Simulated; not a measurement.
# ReS2: one candidate structure

Aim: relax ReS2 from this start, cubic Laves (C15) type (Fd-3m, No. 227), and see where it ends.

Method: DFT PBE, scalar-relativistic, plane waves, PAW.

## Step 1: Starting point

Symmetry: Fd-3m, No. 227, cubic system. Conventional cell: a = 7.694 Å, b = 7.694 Å, c = 7.694 Å, α = 90.00°, β = 90.00°, γ = 90.00°. Around Re (site symmetry -43m) lie 12 S at 3.19 Å and 4 Re at 3.33 Å. S (site symmetry -3m) is surrounded by 6 S at 2.72 Å and 6 Re at 3.19 Å.

Structure file:

```cif
data_structure
_symmetry_space_group_name_H-M 'P 1'
_symmetry_Int_Tables_number 1
_cell_length_a 5.4407
_cell_length_b 5.4407
_cell_length_c 5.4407
_cell_angle_alpha 60.000
_cell_angle_beta 60.000
_cell_angle_gamma 60.000
_cell_volume 113.88
loop_
_atom_site_label
_atom_site_type_symbol
_atom_site_fract_x
_atom_site_fract_y
_atom_site_fract_z
_atom_site_occupancy
Re1 Re 0.00000 0.00000 0.00000 1
Re2 Re 0.25000 0.25000 0.25000 1
S1 S 0.62500 0.62500 0.62500 1
S2 S 0.12500 0.62500 0.62500 1
S3 S 0.62500 0.62500 0.12500 1
S4 S 0.62500 0.12500 0.62500 1
```

This is candidate A: cubic Laves (C15) type (Fd-3m, No. 227).

## Step 2: Probe: one point at the start (candidate A)

Input file input.yaml:

```yaml
crystal:
  lattice:
    - [0.0, 3.8471236234, 3.8471236234]
    - [3.8471236234, 0.0, 3.8471236234]
    - [3.8471236234, 3.8471236234, 0.0]
  atoms:
    - { symbol: Re, position: [0.0, 0.0, 0.0], spin: 1.0 }
    - { symbol: Re, position: [0.25, 0.25, 0.25], spin: 1.0 }
    - { symbol: S, position: [0.625, 0.625, 0.625] }
    - { symbol: S, position: [0.125, 0.625, 0.625] }
    - { symbol: S, position: [0.625, 0.625, 0.125] }
    - { symbol: S, position: [0.625, 0.125, 0.625] }
basis:
  ecutwfc: 420
kpoints:
  mp_grid: { grid: [4, 4, 4] }
hamiltonian:
  xc: pbe
scf:
  occupations: { method: gaussian, width: 0.1 }
  lower_state_search: "off"
output:
  forces: true
  stress: true
  eigenvalues: true
  populations: true
magnetization:
  spin_polarized: true
```

On the command line:

```sh
$ dft run input.yaml --threads 1 --pin off --max-ram 2560MiB --backend cpu --events-out ev --progress --plain --runs-dir out
```

Standard output (excerpt; [...] marks lines left out):

```text
Warning: RAYON_NUM_THREADS=1 ignored (pool sized by the plan → 1); use --threads N
[...]
Pseudopotentials: kind: paw
Pseudopotential: Re, paw, valence charge 15, recommended cutoff 420 eV (normal), Re.paw
Pseudopotential: S, paw, valence charge 6, recommended cutoff 420 eV (normal), S.paw
Functional definition: PBE
[...]
Crystal: 6 atoms, lattice volume = 113.878 Å³
Basis set: ecut = 420 eV, 2229 PW (Γ), exchange–correlation on 80×80×80 points (8 copies of the dense FFT grid, shifted against one another)
Bands: 34, of which v1, the nominal top of the filled ones, is band 27 counted from 1 (26 counted from 0)
Symmetry: 48 space group operations
Space group: Fd-3m (ITA 227), of the structure as read, at distance tolerance 4.8e-5 Å
[...]
  atom   3  S      0.00000000    -0.00000000    -0.00000000
  atom   4  S      0.00000000    -0.00000000    -0.00000000
  atom   5  S      0.00000000    -0.00000000    -0.00000000
  atom   6  S      0.00000000     0.00000000    -0.00000000
[...]
--- Stress (GPa, compression-positive) ---
      -18.019460      -0.000000       0.000000
        0.000000     -18.019460       0.000000
        0.000000       0.000000     -18.019460
  P = ⅓ Tr σ = -18.0195 GPa (-180.195 kbar)
--- Band table (eV; the first three rows and the last of 16) ---
[...]
--- Löwdin populations: 6 sites ---
  site symbol       q [e]    m [muB]
     0     Re     14.6362     1.3304
     1     Re     14.6362     1.3304
     2      S      6.0425    -0.0702
     3      S      6.0425    -0.0702
     4      S      6.0425    -0.0702
     5      S      6.0425    -0.0702
  spilling = 0.010323 (of n_electrons = 54.000000)
```

Run time: 8.1 s. Hardware: 1 thread of Intel Xeon Platinum 8375C at 2.90GHz (Ice Lake), shared host; peak memory 0.45 GiB.

Site by site:

| atom | moment in the atom's sphere (μB) | Löwdin electrons |
| --- | --- | --- |
| Re1 | 1.20 | 14.64 |
| Re2 | 1.20 | 14.64 |
| S3 | -0.06 | 6.04 |
| S4 | -0.06 | 6.04 |
| S5 | -0.06 | 6.04 |
| S6 | -0.06 | 6.04 |

The Löwdin counts miss 0.56 of the 54 electrons, which the atomic orbitals do not span, so they are no charges.

Read-out: pressure -18.0 GPa, largest force 0.00 eV/Å, gap on this mesh none (metal). Stress or forces are large, so a loose relaxation on a coarse mesh comes first.

## Step 3: Rough relaxation on the coarse mesh (candidate A)

Changes to input.yaml since step 2:

```diff
@@ -6,4 +6,4 @@
   atoms:
-    - { symbol: Re, position: [0.0, 0.0, 0.0], spin: 1.0 }
-    - { symbol: Re, position: [0.25, 0.25, 0.25], spin: 1.0 }
+    - { symbol: Re, position: [0.0, 0.0, 0.0], spin: 1.32 }
+    - { symbol: Re, position: [0.25, 0.25, 0.25], spin: 1.32 }
     - { symbol: S, position: [0.625, 0.625, 0.625] }
@@ -28 +28,6 @@
   spin_polarized: true
+relax:
+  adjacent_minimum: "off"
+  f_tol: 0.04
+  max_steps: 70
+  cell: { stress_tol: 0.4 }
```

On the command line:

```sh
$ dft run input.yaml --threads 1 --pin off --max-ram 2560MiB --backend cpu --events-out ev --progress --plain --runs-dir out
```

Standard output:

```text
Warning: RAYON_NUM_THREADS=1 ignored (pool sized by the plan → 1); use --threads N
Engine: dft, x86_64-unknown-linux-gnu
[... 4 set-up lines as earlier in the session ...]
  parameter kappa = 0.804
  parameter beta = 0.06672455060314922
  exchange = pbe_x(kappa = kappa, mu = beta*pi^2/3)
  correlation = pbe_c(beta = beta)
Crystal: 6 atoms, lattice volume = 113.878 Å³
Basis set: ecut = 420 eV, 2229 PW (Γ), exchange–correlation on 80×80×80 points (8 copies of the dense FFT grid, shifted against one another)
Bands: 35, of which v1, the nominal top of the filled ones, is band 27 counted from 1 (26 counted from 0)
[... 2 set-up lines as earlier in the session ...]
Magnetic group: BNS 227.128 (UNI 1630), of the structure as read, at distance tolerance 4.8e-5 Å
k-points: 8 of 64
Non-local potential: Re, projectors of the file, l = 0: 3, l = 1: 2, l = 2: 2, l = 3: 1
Non-local potential: S, projectors of the file, l = 0: 2, l = 1: 2, l = 2: 2
PAW form: soft (Blöchl's): semilocal exchange-correlation on the pseudo side does not see the compensation charge
PAW one-centre angular grid: Re, 590 points (default); XC on 64 Gauss nodes
PAW one-centre angular grid: S, 110 points (default); XC on 64 Gauss nodes
Initial density: superposition of atomic densities (chi_scale 0.1, normalization cell, long waves kept (reshape's long-wave potential 0.00 eV rms))
Starting moments: Σ|m| = 2.64 μB on 2 of 6 sites
Initial wavefunctions: pseudopotential atomic-orbital guess
Functional: x = pbe(κ = 0.804, μ = 0.2195149727645171), c = pbe(β = 0.06672455060314922)
SCF iter   1: F=—  HF=-25332.632699 eV  |F-HF|=—  |Δ(HF+E_count)|=         —  Δρ=4.51e-2 (↑3.65e-2 ↓4.51e-2)  dr2=1.82e1  dr2_m=3.93e-1  M=2.124 μB ∫|m|=2.272 μB  β_m=0.30  ethr=3.10e-3  ⟨swp⟩=4.9  Hψ=1937  notcnv=0
preconditioner: auto → Kerker (q_TF=auto, 2.409 Å⁻¹)  [metal: Δε(μ)=0.025 eV  Ē_g=5.870 eV  σ=0.100 eV  W_gap=0.14  n_scr=26 (ndim 8)  ℏωp=21.5 eV  f_vac=0.000  D(μ)=9.56/eV (n_scr^D=112)]
spin=Collinear: Kerker preconditioning applied to the charge; magnetization (m = ρ↑ − ρ↓) channel mixes plain (no charge-response kernel on spin).
SCF iter   2: F=—  HF=-25331.346748 eV  |F-HF|=—  |Δ(HF+E_count)|=    1.29e0  Δρ=2.55e-2 (↑2.55e-2 ↓1.34e-2)  dr2=9.75e-1  dr2_m=2.69e-1  M=1.934 μB ∫|m|=2.124 μB  β_m=0.30  ethr=3.10e-3  ⟨swp⟩=2.0  Hψ=904  notcnv=0  defer=27
preconditioner: auto → Resta (q_TF=auto, 2.409 Å⁻¹)  ε∞=13.6  [insulator: Δε(μ)=0.110 eV  Ē_g=6.038 eV  σ=0.100 eV  W_gap=0.52  n_scr=26 (ndim 8)  ℏωp=21.5 eV  f_vac=0.000  D(μ)=6.57/eV (n_scr^D=58)  ε∞_Penn≈13.6]
spin=Collinear: Resta preconditioning applied to the charge; magnetization (m = ρ↑ − ρ↓) channel mixes plain (no charge-response kernel on spin).
SCF iter   3: F=—  HF=-25331.280357 eV  |F-HF|=—  |Δ(HF+E_count)|=   6.64e-2  Δρ=1.54e-2 (↑1.54e-2 ↓1.06e-2)  dr2=3.75e-1  dr2_m=1.21e-1  M=2.046 μB ∫|m|=2.264 μB  β_m=1.00  ethr=1.81e-3  ⟨swp⟩=1.8  Hψ=678  notcnv=0  defer=26
SCF iter   4: F=—  HF=-25331.246887 eV  |F-HF|=—  |Δ(HF+E_count)|=   3.35e-2  Δρ=4.56e-3 (↑4.56e-3 ↓2.85e-3)  dr2=5.10e-2  dr2_m=6.93e-3  M=2.166 μB ∫|m|=2.504 μB  β_m=1.00  ethr=6.95e-4  ⟨swp⟩=2.1  Hψ=978  notcnv=0  defer=26
SCF iter   5: F=—  HF=-25331.252266 eV  |F-HF|=—  |Δ(HF+E_count)|=   5.38e-3  Δρ=2.15e-3 (↑1.57e-3 ↓2.15e-3)  dr2=5.94e-3  dr2_m=1.73e-3  M=2.212 μB ∫|m|=2.628 μB  β_m=1.00  ethr=9.44e-5  ⟨swp⟩=1.9  Hψ=835  notcnv=0  defer=26
SCF iter   6: F=—  HF=-25331.255666 eV  |F-HF|=—  |Δ(HF+E_count)|=   3.40e-3  Δρ=1.13e-3 (↑6.32e-4 ↓1.13e-3)  dr2=1.19e-3  dr2_m=7.08e-4  M=2.246 μB ∫|m|=2.718 μB  β_m=0.30  ethr=1.10e-5  ⟨swp⟩=2.1  Hψ=922  notcnv=0  defer=26
Mixer restart at iter 6: flushing history
spin-set hold released at iteration 6 (site moments contracting): the magnetisation degrees of freedom join the quasi-Newton model from the next iteration; the mixer history was flushed
SCF iter   7: F=—  HF=-25331.256105 eV  |F-HF|=—  |Δ(HF+E_count)|=   4.38e-4  Δρ=8.53e-4 (↑8.53e-4 ↓7.64e-4)  dr2=1.84e-4  dr2_m=6.52e-4  M=2.256 μB ∫|m|=2.742 μB  β_m=0.58  ethr=2.21e-6  ⟨swp⟩=1.9  Hψ=582  notcnv=0  defer=26
SCF iter   8: F=—  HF=-25331.257091 eV  |F-HF|=—  |Δ(HF+E_count)|=   9.86e-4  Δρ=9.14e-4 (↑2.89e-4 ↓9.14e-4)  dr2=2.11e-3  dr2_m=2.99e-4  M=2.273 μB ∫|m|=2.774 μB  β_m=0.67  ethr=3.40e-7  ⟨swp⟩=2.1  Hψ=841  notcnv=0  defer=26
SCF iter   9: F=—  HF=-25331.257497 eV  |F-HF|=—  |Δ(HF+E_count)|=   4.06e-4  Δρ=4.56e-4 (↑4.56e-4 ↓4.04e-4)  dr2=3.35e-5  dr2_m=1.88e-4  M=2.296 μB ∫|m|=2.825 μB  β_m=0.82  ethr=3.40e-7  ⟨swp⟩=2.1  Hψ=903  notcnv=0  defer=26
SCF iter  10: F=—  HF=-25331.258030 eV  |F-HF|=—  |Δ(HF+E_count)|=   5.33e-4  Δρ=1.72e-4 (↑1.72e-4 ↓1.21e-4)  dr2=7.78e-6  dr2_m=2.20e-5  M=2.350 μB ∫|m|=2.925 μB  β_m=0.92  ethr=6.20e-8  ⟨swp⟩=2.9  Hψ=1053  notcnv=0  defer=28
SCF iter  11: F=—  HF=-25331.258073 eV  |F-HF|=—  |Δ(HF+E_count)|=   4.31e-5  Δρ=6.55e-5 (↑6.55e-5 ↓6.42e-5)  dr2=9.94e-7  dr2_m=4.21e-6  M=2.374 μB ∫|m|=2.959 μB  β_m=0.96  ethr=1.44e-8  ⟨swp⟩=2.0  Hψ=971  notcnv=0  defer=28
iter 12 did not close the SCF: its close was put off for a magnetic moment that had not settled (scf_convergence_deferred on its scf_iter line)
SCF iter  12: F=-25331.258081 eV  HF=-25331.258081 eV  |F-HF|=5.10e-8  |Δ(HF+E_count)|=   7.81e-6  Δρ=9.76e-6 (↑6.52e-6 ↓9.76e-6)  dr2=5.74e-8  dr2_m=4.91e-8  M=2.384 μB ∫|m|=2.966 μB  β_m=0.98  ethr=1.85e-10  ⟨swp⟩=7.0  Hψ=2829  notcnv=0
iter 13 did not close the SCF: its close was put off for a magnetic moment that had not settled (scf_convergence_deferred on its scf_iter line)
SCF iter  13: F=-25331.258081 eV  HF=-25331.258081 eV  |F-HF|=6.37e-10  |Δ(HF+E_count)|=   1.23e-7  Δρ=2.47e-6 (↑1.78e-6 ↓2.47e-6)  dr2=4.40e-9  dr2_m=4.27e-9  M=2.383 μB ∫|m|=2.964 μB  β_m=0.99  ethr=1.06e-10  ⟨swp⟩=2.1  Hψ=1848  notcnv=0
SCF iter  14: F=-25331.258081 eV  HF=-25331.258081 eV  |F-HF|=1.96e-10  |Δ(HF+E_count)|=   1.42e-8  Δρ=5.00e-7 (↑3.75e-7 ↓5.00e-7)  dr2=4.09e-10  dr2_m=1.66e-10  M=2.383 μB ∫|m|=2.965 μB  ethr=8.15e-12  ⟨swp⟩=1.0  Hψ=1592  notcnv=0
SCF 1 converged in 14 iterations: F = -25331.258081 eV  dr2 = 4.09e-10
relax step   1: F+E_penalty+E_count = -25331.25808095 eV  Δ(F+E_penalty+E_count) = +0.000e0 eV  max|allowed force component| = 2.776e-17 eV/Å  Δτ_max = 0.0000 Å  P = -18.020 GPa  Ω = 113.878 Å³  (14 SCF iters, dr2 threshold 1.00e-7 eV, accepted)
[... 20 lines left out ...]
relax step   2: F+E_penalty+E_count = -25332.78484766 eV  Δ(F+E_penalty+E_count) = -1.527e0 eV  max|allowed force component| = 4.626e-17 eV/Å  Δτ_max = 0.0000 Å  P = -11.807 GPa  Ω = 98.356 Å³  energy of the carried Pulay correction = +3.599e-3 eV  (8 SCF iters, dr2 threshold 6.00e-7 eV, accepted)
[... 17 lines left out ...]
relax step   3: F+E_penalty+E_count = -25333.19050500 eV  Δ(F+E_penalty+E_count) = -4.057e-1 eV  max|allowed force component| = 1.295e-16 eV/Å  Δτ_max = 0.0000 Å  P = +5.358 GPa  Ω = 84.011 Å³  energy of the carried Pulay correction = +7.430e-3 eV  (9 SCF iters, dr2 threshold 6.00e-7 eV, accepted)
[... 14 lines left out ...]
relax step   4: F+E_penalty+E_count = -25333.24221636 eV  Δ(F+E_penalty+E_count) = -5.171e-2 eV  max|allowed force component| = 8.095e-17 eV/Å  Δτ_max = 0.0000 Å  P = -0.222 GPa  Ω = 87.427 Å³  energy of the carried Pulay correction = +6.468e-3 eV  (7 SCF iters, dr2 threshold 6.00e-7 eV, accepted)
[... 11 lines left out ...]
relax step   5: F+E_penalty+E_count = -25333.23709831 eV  Δ(F+E_penalty+E_count) = +5.118e-3 eV  max|allowed force component| = 5.320e-17 eV/Å  Δτ_max = 0.0000 Å  P = -0.246 GPa  Ω = 87.427 Å³  stress off target by 2.46e-1 GPa  SCF on the basis re-selected at this cell (its energy is not comparable with the rows above)  (5 SCF iters)
basis re-selected at this cell: Δ(F+E_penalty+E_count) = +5.118e-3 eV, ΔP = -0.024 GPa vs the last step (what re-selecting the basis moved, of the pressure what is left beyond the Pulay correction that the steps carried, after the strain that the cell walked since its last selection, with what the two solves' SCF thresholds leave and, on support functions, any second-order correction that the steps lacked; it is no measure of the basis error at this ecutwfc). The dense FFT grid was sized anew with the basis: this SCF ran on 36×36×36 points, the steps before it on 40×40×40, so part of this shift can come from that change (see relax.cell in the input reference). This SCF's stress stands 2.46e-1 GPa from its target on what of the cell is left free (relax.cell.stress_tol is 4.00e-1 GPa) and its largest allowed force component is 5.32e-17 eV/Å (relax.f_tol is 4.00e-2 eV/Å): within both
SCF converged after 5 iterations
Magnetization: 1.5816 μB (27.7908 up, 26.2092 down)
Absolute magnetization: 1.5863 μB (∫|ρ↑−ρ↓|, with the PAW one-centre terms)
Spin contamination: 0.0260 ħ² per cell (⟨S²⟩ above its minimum at these occupations)
Per-site moments (μB) at R_I (Å): [(0.6157985754281685, 1.204846056930046), (0.6157985754281682, 1.2048460569300459), (0.03610657601511587, 1.027496169742873), (0.036106576015116146, 1.027496169742873), (0.036106576015116146, 1.027496169742873), (0.03610657601511608, 1.027496169742873)]
Free energy (F): -25333.237098 eV
Harris-Foulkes:  -25333.237098 eV  (|F-HF|=7.06e-10)
Internal energy: -25333.211408 eV  (E = F + TS)
E sigma→0 (E₀):  -25333.224253 eV
Entropy (-TS):   -0.025691 eV (-4.282 meV/atom)
Fermi energy:    16.034277 eV
--- Per-component energies (eV) ---
  E_band       = -195.944737
  E_kinetic    = 1499.726629
  E_local      = -2360.354458  (includes V_loc(G=0)·N_el)
  E_nonlocal   = 225.117270
  E_hartree    = 848.874307
  E_xc         = -1190.323972
  E_vxc        = -951.101857  (∫ρ·V_xc dr)
  E_paw        = -19720.061266  (= ΣΔE_a)
  E_vpaw       = -307.081079  (= ΣTr[D̂ρ^β])
  E_aug_tail   = -0.000144  (compensation charges beyond the density's cutoff)
  E_ewald      = -4636.189772
  E_smearing   = -0.025691  (= −TS)
  E_closure    = 0.000000  (closes the sum)
  Σ components = -25333.237098   (vs F -25333.237098, Δ=0.00e0)
--- Forces (eV/Å), atoms counted from 1 ---
  atom   1  Re     0.00000000    -0.00000000    -0.00000000
  atom   2  Re    -0.00000000     0.00000000     0.00000000
  atom   3  S      0.00000000     0.00000000     0.00000000
  atom   4  S     -0.00000000     0.00000000     0.00000000
  atom   5  S     -0.00000000    -0.00000000    -0.00000000
  atom   6  S      0.00000000    -0.00000000    -0.00000000
  max |Σ_I F_I| component: 5.55e-17 eV/Å
--- Stress (GPa, compression-positive) ---
       -0.245657       0.000000       0.000000
        0.000000      -0.245657       0.000000
        0.000000       0.000000      -0.245657
  P = ⅓ Tr σ = -0.2457 GPa (-2.457 kbar)
--- Band table (eV; the first three rows and the last of 16) ---
  k-point 0 ↑: bands = ["-64.4713", "-64.4529", "-26.4289", "-26.4289", "-26.4289", "-26.3122", "-26.3122", "-26.3122", "-2.6504", "3.3036", "3.3036", "3.3036", "5.3467", "7.8959", "7.8959", "7.8959", "8.8497", "8.8497", "12.3604", "14.0367", "14.0367", "14.0367", "15.8263", "15.8263", "16.9658", "16.9658", "16.9658", "17.1791", "17.1791", "17.1791", "17.2132", "17.2132", "17.9559", "17.9559", "17.9559"]
[... 3 lines left out ...]
--- Relaxed structure (4 steps of the walk, 4 accepted, 1 SCFs on fresh bases) ---
  F+E_penalty+E_count = -25333.23709831 eV   max|allowed force component| = 5.320e-17 eV/Å   (the final SCF, on the basis selected at the relaxed cell)
  cell:  # Å, volume = 87.4266 Å³
    - [2.038149578959609e-34, 3.5226642873618905, 3.522664287361891]
    - [3.522664287361891, 7.1972122306636486e-34, 3.522664287361891]
    - [3.522664287361891, 3.5226642873618905, -7.5793658989321915e-34]
  atoms:
    - { symbol: Re, position: [-7.286398083570922e-34, 6.574395214278677e-34, 2.833005504051149e-34] }
    - { symbol: Re, position: [0.24999999999999994, 0.25000000000000006, 0.24999999999999994] }
    - { symbol: S, position: [0.6249999999999999, 0.6250000000000001, 0.625] }
    - { symbol: S, position: [0.1250000000000001, 0.625, 0.625] }
    - { symbol: S, position: [0.625, 0.625, 0.1250000000000001] }
    - { symbol: S, position: [0.6249999999999999, 0.12500000000000022, 0.625] }
--- Löwdin populations: 6 sites ---
  site symbol       q [e]    m [muB]
     0     Re     14.7553     0.6980
     1     Re     14.7553     0.6980
     2      S      5.8924     0.0422
     3      S      5.8924     0.0422
     4      S      5.8924     0.0422
     5      S      5.8924     0.0422
  spilling = 0.017034 (of n_electrons = 54.000000)
```

Run time: 24 s. Hardware: 1 thread of Intel Xeon Platinum 8375C at 2.90GHz (Ice Lake), shared host; peak memory 0.46 GiB.

The steps of the relaxation:

| step | energy from step 1 (eV/cell) | largest force component (eV/Å) | pressure (GPa) | volume (Å³) |
| --- | --- | --- | --- | --- |
| 1 | 0.0000 | 0.0000 | -18.02 | 113.88 |
| 2 | -1.5268 | 0.0000 | -11.81 | 98.36 |
| 3 | -1.9324 | 0.0000 | 5.36 | 84.01 |
| 4 | -1.9841 | 0.0000 | -0.22 | 87.43 |
| 5 | -1.9790 | 0.0000 | -0.25 | 87.43 |

Step 1 is the start. Step 5 repeats the geometry before it on a plane-wave basis chosen anew for that cell, so its energy need not be comparable with the rows above.

Lengths and angles in the start's conventional setting:

|  | before | after | change |
| --- | --- | --- | --- |
| a (Å) | 7.694 | 7.045 | -8.4 % |
| b (Å) | 7.694 | 7.045 | -8.4 % |
| c (Å) | 7.694 | 7.045 | -8.4 % |
| volume (Å³/atom) | 18.98 | 14.57 | -23.2 % |
| shortest distance (Å) | 2.720 | 2.491 | -8.4 % |
| space group (0.01 Å) | Fd-3m | Fd-3m | same |

Forces and stress were held to the start's 48 operations: a distortion of lower symmetry was not tested.

By site:

| atom | moment in the atom's sphere (μB) | Löwdin electrons |
| --- | --- | --- |
| Re1 | 0.62 | 14.76 |
| Re2 | 0.62 | 14.76 |
| S3 | 0.04 | 5.89 |
| S4 | 0.04 | 5.89 |
| S5 | 0.04 | 5.89 |
| S6 | 0.04 | 5.89 |

The Löwdin counts miss 0.92 of the 54 electrons, which the atomic orbitals do not span, so they are no charges.

[end of part 1 of 3]
